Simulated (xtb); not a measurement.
**CH4O2SeSi (SMILES O=CO[SiH2][SeH]) at GFN0-xTB**

Aim: the vertical singlet–triplet gap of CH4O2SeSi at GFN0-xTB, from 2 runs. 

Program for the calculation: xtb 6.7.1.

19 further runs of the same task are left out: 19 set aside as unsound or not needed.

### Step 1. The molecule

CH4O2SeSi: 9 atoms, total charge 0, spin state singlet. As SMILES, `O=CO[SiH2][SeH]`. Geometry: a GFN2-xTB relaxation, a rough one for these elements and not checked as a minimum. This is one conformer, not always the lowest.

Bond lengths: O1–C2 1.192 Å, C2–O3 1.311 Å, O3–Si4 1.671 Å, Si4–Se5 2.256 Å, C2–H6 1.103 Å, Si4–H7 1.454 Å, Si4–H8 1.454 Å, Se5–H9 1.435 Å. Some angles: O1–C2–O3 124.6°, C2–O3–Si4 119.2°, O3–Si4–Se5 98.9°, O1–C2–H6 124.2°, O3–C2–H6 111.1°, O3–Si4–H7 109.2°, O3–Si4–H8 109.3°, Se5–Si4–H7 111.7°, Se5–Si4–H8 111.6°, Si4–Se5–H9 97.1°.

### Step 2. Energy and gradient at GFN0-xTB

.CHRG reads:

```
0
```

.UHF reads:

```
0
```

start.xyz reads:

```xyz
9
CH4O2SeSi
O      2.15052000    -0.72067000    -0.19989000
C      1.62883000     0.12765000     0.45592000
O      0.34656000     0.39790000     0.44065000
Si    -0.65854000    -0.47657000    -0.56741000
Se    -2.61125000     0.54439000    -0.08167000
H      2.16560000     0.78617000     1.15863000
H     -0.66134000    -1.86936000    -0.14885000
H     -0.26633000    -0.25171000    -1.94934000
H     -2.09406000     1.46220000     0.89195000
```

Run with:

```console
$ xtb start.xyz --gfn 0 --grad | tee xtb.out
```

The program printed:

```text
* xtb version 6.7.1
   ID    Z sym.   atoms
    1    8 O      1, 3
    2    6 C      2
    3   14 Si     4
    4   34 Se     5
    5    1 H      6-9

           -------------------------------------------------
          |                Calculation Setup                |
           -------------------------------------------------

          program call               : xtb start.xyz --gfn 0 --grad
          coordinate file            : start.xyz
          omp threads                :                     1

           -------------------------------------------------
          |                 G F N 0 - x T B                 |
           -------------------------------------------------

      * Hamiltonian:
        H0-scaling (s, p, d)           2.000000    2.486800    2.270000
        zeta-weighting                 1.000000
      * Dispersion:
        s8                             2.850000
        a1                             0.800000
        a2                             4.600000
        s9                             0.000000
      * Repulsion:
        kExp                           1.500000
        rExp                           1.000000
      * Coulomb:
        alpha                          0.000000
        third order                    atomic
        anisotropic                    false
      * Polar bond correction:
        rad-shift                      0.053700
        strength                      -0.012900
        en-exp                         3.484700
        en-scale                       0.509700

          ...................................................
          :                      SETUP                      :
          :.................................................:
          :  # basis functions                  40          :
          :  # atomic orbitals                  38          :
          :  # shells                           20          :
          :  # electrons                        30          :
          :  electronic temp.          300.0000000     K    :
          :  accuracy                    1.0000000          :
          :  -> integral cutoff          0.2500000E+02      :
          :  -> integral neglect         0.1000000E-07      :
          ...................................................
  Checking positiv definite overlap ...  done.

         #    Occupation            Energy/Eh            Energy/eV
      -------------------------------------------------------------
         1        2.0000           -0.7632976             -20.7704
       ...           ...                  ...                  ...
         9        2.0000           -0.4992603             -13.5856
        10        2.0000           -0.4775632             -12.9952
        11        2.0000           -0.4347411             -11.8299
        12        2.0000           -0.4323486             -11.7648
        13        2.0000           -0.4313715             -11.7382
        14        2.0000           -0.4115958             -11.2001
        15        2.0000           -0.4101958             -11.1620 (HOMO)
        16                         -0.2440988              -6.6423 (LUMO)
        17                         -0.2406473              -6.5483
        18                         -0.2261499              -6.1539
        19                         -0.1847353              -5.0269
        20                         -0.1752640              -4.7692
       ...                                ...                  ...
        38                          0.9988859              27.1811
      -------------------------------------------------------------
                  HL-Gap            0.1660971 Eh            4.5197 eV
             Fermi-level            0.0000000 Eh            0.0000 eV

 EHT (total)                   0 d,  0 h,  0 min,  0.002 sec
 EHT setup                      ...        0 min,  0.000 sec (  2.781%)
 Coordination number            ...        0 min,  0.000 sec (  1.275%)
 EEQ model density              ...        0 min,  0.000 sec (  1.374%)
 D4 Dispersion                  ...        0 min,  0.000 sec (  5.082%)
 Integral evaluation            ...        0 min,  0.001 sec ( 29.353%)
 Cholesky factorization         ...        0 min,  0.000 sec (  1.624%)
 Zeroth order Hamiltonian       ...        0 min,  0.000 sec ( 11.924%)
 Gradient calculation           ...        0 min,  0.001 sec ( 44.249%)

         :::::::::::::::::::::::::::::::::::::::::::::::::::::
         ::                     SUMMARY                     ::
         :::::::::::::::::::::::::::::::::::::::::::::::::::::
         :: total energy             -15.974574828563 Eh    ::
         :: gradient norm              0.046052400946 Eh/a0 ::
         :: HOMO-LUMO gap              4.519731069358 eV    ::
         ::.................................................::
         :: H0 energy                -15.951509076396 Eh    ::
         :: repulsion energy           0.123125441534 Eh    ::
         :: electrostat energy        -0.120616190488 Eh    ::
         :: -> Gsolv                   0.000000000000 Eh    ::
         ::    -> Gsasa                0.000000000000 Eh    ::
         ::    -> Gshift               0.000000000000 Eh    ::
         :: dispersion energy         -0.002481085210 Eh    ::
         :: short-range corr.         -0.023093918003 Eh    ::
         :: add. restraining           0.000000000000 Eh    ::
         :: total charge              -0.000000000000 e     ::
         :::::::::::::::::::::::::::::::::::::::::::::::::::::

           -------------------------------------------------
          |                Property Printout                |
           -------------------------------------------------

    * Orbital Energies and Occupations

         #    Occupation            Energy/Eh            Energy/eV
      -------------------------------------------------------------
         1        2.0000           -0.7632976             -20.7704
       ...           ...                  ...                  ...
         3        2.0000           -0.6798556             -18.4998
         4        2.0000           -0.6110420             -16.6273
         5        2.0000           -0.5713201             -15.5464
         6        2.0000           -0.5393558             -14.6766
         7        2.0000           -0.5137167             -13.9789
         8        2.0000           -0.5067034             -13.7881
         9        2.0000           -0.4992603             -13.5856
        10        2.0000           -0.4775632             -12.9952
        11        2.0000           -0.4347411             -11.8299
        12        2.0000           -0.4323486             -11.7648
        13        2.0000           -0.4313715             -11.7382
        14        2.0000           -0.4115958             -11.2001
        15        2.0000           -0.4101958             -11.1620 (HOMO)
        16                         -0.2440988              -6.6423 (LUMO)
        17                         -0.2406473              -6.5483
        18                         -0.2261499              -6.1539
        19                         -0.1847353              -5.0269
        20                         -0.1752640              -4.7692
        21                         -0.1133814              -3.0853
        22                         -0.1019795              -2.7750
        23                         -0.0999708              -2.7203
        24                         -0.0803673              -2.1869
        25                         -0.0468690              -1.2754
        26                         -0.0433714              -1.1802
       ...                                ...                  ...
        38                          0.9988859              27.1811
      -------------------------------------------------------------
                  HL-Gap            0.1660971 Eh            4.5197 eV
             Fermi-level            0.0000000 Eh            0.0000 eV

     #   Z          covCN         q      C6AA      α(0)
     1   8 O        0.857    -0.560    25.069     6.718
     2   6 C        2.809     0.620    18.105     6.949
     3   8 O        1.624    -0.557    23.998     6.625
     4  14 Si       3.663     0.627   133.306    21.357
     5  34 Se       1.803    -0.317   238.256    26.970
     6   1 H        0.923     0.039     2.464     2.455
     7   1 H        0.921    -0.023     3.497     2.925
     8   1 H        0.921    -0.023     3.490     2.922
     9   1 H        0.926     0.194     1.127     1.660

 Mol. C6AA /au·bohr⁶  :       2225.193119
 Mol. C8AA /au·bohr⁸  :      99554.833892
 Mol. α(0) /au        :         78.580727

Wiberg/Mayer (AO) data.
largest (>0.10) Wiberg bond orders for each atom

 ---------------------------------------------------------------------------
     #   Z sym  total        # sym  WBO       # sym  WBO       # sym  WBO
 ---------------------------------------------------------------------------
     1   8 O    1.999 --     2 C    1.718     3 O    0.193
     2   6 C    3.899 --     1 O    1.718     3 O    1.227     6 H    0.930
     3   8 O    2.509 --     2 C    1.227     4 Si   1.029     1 O    0.193
     4  14 Si   3.928 --     3 O    1.029     5 Se   1.008     8 H    0.887
                             7 H    0.886
     5  34 Se   2.019 --     4 Si   1.008     9 H    0.947
     6   1 H    1.005 --     2 C    0.930
     7   1 H    0.924 --     4 Si   0.886
     8   1 H    0.925 --     4 Si   0.887
     9   1 H    0.987 --     5 Se   0.947
 ---------------------------------------------------------------------------

Topologies differ in total number of bonds
Writing topology from bond orders to xtbtopo.mol

 dipole moment from electron density (au)
     X       Y       Z
   0.0496   0.5160   0.4941  total (Debye):    1.820

           -------------------------------------------------
          | TOTAL ENERGY              -15.974574828563 Eh   |
          | GRADIENT NORM               0.046052400946 Eh/α |
          | HOMO-LUMO GAP               4.519731069358 eV   |
           -------------------------------------------------

------------------------------------------------------------------------
------------------------------------------------------------------------
 total:
 * wall-time:     0 d,  0 h,  0 min,  0.009 sec
 *  cpu-time:     0 d,  0 h,  0 min,  0.009 sec
 * ratio c/w:     0.998 speedup
 SCF:
 * wall-time:     0 d,  0 h,  0 min,  0.002 sec
 *  cpu-time:     0 d,  0 h,  0 min,  0.002 sec
 * ratio c/w:     0.992 speedup
```

Standard error:

```text
normal termination of xtb
```

Run time: 0.03 s. Hardware: 1 thread of Intel Xeon 6975P-C (Granite Rapids), shared host.

[end of part 1 of 2]
